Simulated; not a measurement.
# Sr3AgIrO6 (R-3c): energies of magnetic orders

Program: an electronic-structure code. Level of theory: DFT r²SCAN, scalar-relativistic, plane waves, PAW. These are calculated values, not measurements.

## (1) Starting point

Symmetry: R-3c, No. 167, trigonal system. Conventional cell: a = 9.547 Å, b = 9.547 Å, c = 11.978 Å, α = 90.00°, β = 90.00°, γ = 120.00°. Ir (site symmetry -3) has 6 O at 1.99 Å as nearest neighbours. Around O (site symmetry 1) lie 1 Ir at 1.99 Å and 1 Ag at 2.45 Å and 4 Sr at 2.57 to 2.75 Å. Around Sr (site symmetry 2) lie 8 O at 2.57 to 2.75 Å. Ag (site symmetry 32) is surrounded by 6 O at 2.45 Å.

Coordinates:

```
CELL_PARAMETERS angstrom
4.77361 2.75605 3.99266
-4.77361 2.75605 3.99266
0.00000 -5.51209 3.99266
ATOMIC_POSITIONS crystal
Ir 0.00000 0.00000 0.00000
Ir 0.50000 0.50000 0.50000
O 0.92504 0.06108 0.72428
O 0.07496 0.93892 0.27572
O 0.72428 0.92504 0.06108
O 0.27572 0.07496 0.93892
O 0.06108 0.72428 0.92504
O 0.93892 0.27572 0.07496
O 0.77572 0.43892 0.57496
O 0.22428 0.56108 0.42504
O 0.43892 0.57496 0.77572
O 0.56108 0.42504 0.22428
O 0.57496 0.77572 0.43892
O 0.42504 0.22428 0.56108
Sr 0.10588 0.39412 0.75000
Sr 0.89412 0.60588 0.25000
Sr 0.75000 0.10588 0.39412
Sr 0.25000 0.89412 0.60588
Sr 0.39412 0.75000 0.10588
Sr 0.60588 0.25000 0.89412
Ag 0.75000 0.75000 0.75000
Ag 0.25000 0.25000 0.25000
```

An earlier run at r²SCAN left this cell at 14.326 Å³/atom and -0.02 GPa (4×4×4 mesh).

## (2) Antiferromagnetic, in the primitive chemical cell

Contents of input.yaml:

```yaml
crystal:
  lattice:
    - [4.7736136481, 2.7560471248, 3.9926586313]
    - [-4.7736136481, 2.7560471248, 3.9926586313]
    - [0.0, -5.5120942494, 3.9926586314]
  atoms:
    - { symbol: Ir, position: [1.0, 0.0, 0.0], spin: 2.0 }
    - { symbol: Ir, position: [0.5, 0.5, 0.5], spin: -2.0 }
    - { symbol: O, position: [0.925035378, 0.0610832874, 0.7242789496] }
    - { symbol: O, position: [0.074964622, 0.9389167126, 0.2757210504] }
    - { symbol: O, position: [0.7242789496, 0.925035378, 0.0610832874] }
    - { symbol: O, position: [0.2757210504, 0.074964622, 0.9389167126] }
    - { symbol: O, position: [0.0610832874, 0.7242789496, 0.925035378] }
    - { symbol: O, position: [0.9389167126, 0.2757210504, 0.074964622] }
    - { symbol: O, position: [0.7757210504, 0.4389167126, 0.574964622] }
    - { symbol: O, position: [0.2242789496, 0.5610832874, 0.425035378] }
    - { symbol: O, position: [0.4389167126, 0.574964622, 0.7757210504] }
    - { symbol: O, position: [0.5610832874, 0.425035378, 0.2242789496] }
    - { symbol: O, position: [0.574964622, 0.7757210504, 0.4389167126] }
    - { symbol: O, position: [0.425035378, 0.2242789496, 0.5610832874] }
    - { symbol: Sr, position: [0.1058822718, 0.3941177282, 0.75] }
    - { symbol: Sr, position: [0.8941177282, 0.6058822718, 0.25] }
    - { symbol: Sr, position: [0.75, 0.1058822718, 0.3941177282] }
    - { symbol: Sr, position: [0.25, 0.8941177282, 0.6058822718] }
    - { symbol: Sr, position: [0.3941177282, 0.75, 0.1058822718] }
    - { symbol: Sr, position: [0.6058822718, 0.25, 0.8941177282] }
    - { symbol: Ag, position: [0.75, 0.75, 0.75] }
    - { symbol: Ag, position: [0.25, 0.25, 0.25] }
basis:
  ecutwfc: 500
  ecutrho_ratio: 4
kpoints:
  mp_grid: { grid: [4, 4, 4] }
hamiltonian:
  xc: r2scan
scf:
  occupations: { method: gaussian, width: 0.05 }
  lower_state_search: "off"
output:
  forces: true
  stress: true
  eigenvalues: true
  populations: true
magnetization:
  spin_polarized: true
```

On the command line:

```bash
dft run input.yaml --threads 8 --pin off --max-ram 22528MiB --backend cpu --events-out ev --progress --plain --runs-dir out
```

What time and memory should one allow on 8 threads of Arm Neoverse V2, shared host?

About 48 s, with a peak of 3.3 GiB.
